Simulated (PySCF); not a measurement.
**CH5GaOSi (SMILES [CH2]1O[SiH2][GaH]1): MP2/ccECP-aug-cc-pVDZ (core potential)**

What is the vertical singlet–triplet gap of CH5GaOSi at MP2/ccECP-aug-cc-pVDZ (core potential)? 

The results are computed with PySCF 2.14.0.

### 1 The structure to begin with

CH5GaOSi: 9 atoms, total charge 0, spin state singlet. SMILES: `[CH2]1O[SiH2][GaH]1`. Geometry: a GFN2-xTB relaxation, a rough one for these elements and not checked as a minimum.

Bond lengths: C1–O2 1.408 Å, O2–Si3 1.630 Å, C1–Ga4 2.157 Å, Si3–Ga4 2.478 Å, C1–H5 1.094 Å, C1–H6 1.101 Å, Si3–H7 1.486 Å, Si3–H8 1.464 Å, Ga4–H9 1.720 Å. Some angles: C1–O2–Si3 120.2°, O2–C1–Ga4 88.0°, O2–Si3–Ga4 73.0°, C1–Ga4–Si3 68.9°, O2–C1–H5 108.5°, O2–C1–H6 109.5°, Ga4–C1–H5 124.6°, Ga4–C1–H6 115.1°, O2–Si3–H7 112.7°, O2–Si3–H8 99.6°.

### 2 The energy at MP2/ccECP-aug-cc-pVDZ (core potential)

calc.py reads:

```python
# [CH2]1O[SiH2][GaH]1
from pyscf import gto, mp

molecule = gto.M(
    atom='''
C       -0.169080       1.050200      -0.664370
O        0.213980      -0.280170      -0.920960
Si       0.707580      -1.240790       0.299900
Ga      -0.886370       0.394240       1.261350
H       -0.809940       1.391440      -1.482610
H        0.725540       1.691320      -0.636740
H        2.110490      -0.973870       0.709770
H        0.623690      -2.542000      -0.365240
H       -2.515890       0.509640       1.798880
''',
    max_memory=1860,
    charge=0,
    basis='ccecp-aug-cc-pvdz',
    verbose=3,
    ecp='ccecp',
    spin=0,
)

hf = molecule.RHF()
hf.conv_tol = 1e-10
hf.kernel()
if not hf.converged:
    hf = hf.newton().run(hf.mo_coeff, hf.mo_occ)

pt = mp.MP2(hf).run()
e_tot = pt.e_tot
print(f'total energy: {e_tot:.8f} hartree')
```

On the command line:

```bash
$ OMP_NUM_THREADS=1 python calc.py
```

Log:

```text
converged SCF energy = -29.9034522713118
E(RMP2) = -30.4098033707516  E_corr = -0.506351099439806
E(SCS-RMP2) = -30.4129387876028  E_corr = -0.509486516291026
total energy: -30.40980337 hartree
```

Wall time 15 s (1 thread of Arm Neoverse V1, shared host); peak memory 0.52 GiB.

### 3 The triplet at the same level

input.py reads:

```python
from pyscf import gto, mp

mol = gto.M(
    atom='''
C     -0.169080     1.050200    -0.664370
O      0.213980    -0.280170    -0.920960
Si     0.707580    -1.240790     0.299900
Ga    -0.886370     0.394240     1.261350
H     -0.809940     1.391440    -1.482610
H      0.725540     1.691320    -0.636740
H      2.110490    -0.973870     0.709770
H      0.623690    -2.542000    -0.365240
H     -2.515890     0.509640     1.798880
''',
    basis='ccecp-aug-cc-pvdz',
    ecp='ccecp',
    spin=2,
    max_memory=1860,
    verbose=4,
)

mf = mol.UHF()
mf.conv_tol = 1e-10
mf.kernel()
if not mf.converged:
    mf = mf.newton().run(mf.mo_coeff, mf.mo_occ)

pt = mp.MP2(mf).run()
etot = pt.e_tot
print('E(%s) = %.9f' % ('MP2', etot))
```

On the command line:

```bash
$ OMP_NUM_THREADS=1 python input.py
```

Log:

```text
PySCF version 2.14.0

[... 44 lines left out ...]
WARN: HOMO -0.0491440279062731 >= LUMO -0.245598886120385
[... 110 lines left out ...]
converged SCF energy = -29.8145622714968  <S^2> = 2.0139397  2S+1 = 3.0092788
[... 1 line left out ...]
******** <class 'pyscf.mp.ump2.UMP2'> ********
nocc = (np.int64(12), np.int64(10)), nmo = (133, 133)
E(UMP2) = -30.3005306791146  E_corr = -0.485968407617846
E(SCS-UMP2) = -30.301458604451  E_corr = -0.486896332954229
E_corr(same-spin) = -0.111075872523676
E_corr(oppo-spin) = -0.37489253509417
E(MP2) = -30.300530679
```

Run time: 28 s. Hardware: 1 thread of Arm Neoverse V1, shared host; peak memory 0.55 GiB.

### 4 Results

At MP2/ccECP-aug-cc-pVDZ (core potential):

| quantity | value |
| --- | --- |
| singlet: total energy | -30.40980 Eh |
| singlet: dipole moment (Hartree–Fock density) | 2.04 D |
| singlet: HOMO energy (Hartree–Fock orbitals) | -9.19 eV |
| singlet: LUMO energy (Hartree–Fock orbitals) | 0.22 eV |
| singlet: HOMO–LUMO gap (Hartree–Fock orbitals) | 9.41 eV |
| singlet: correlation energy | -506.4 mEh |
| triplet: total energy | -30.30053 Eh |
| triplet: dipole moment (Hartree–Fock density) | 1.98 D |
| triplet: HOMO energy (Hartree–Fock orbitals) (highest over α and β) | -6.55 eV |
| triplet: LUMO energy (Hartree–Fock orbitals) (lowest over α and β) | -1.45 eV |
| triplet: correlation energy | -486.0 mEh |
| triplet: ⟨S²⟩ of the reference determinant | 2.014 |
| vertical energy of the triplet above the singlet | 2.973 eV |

What this shows: At this shape the triplet lies 2.97 eV (69 kcal/mol) above the singlet.
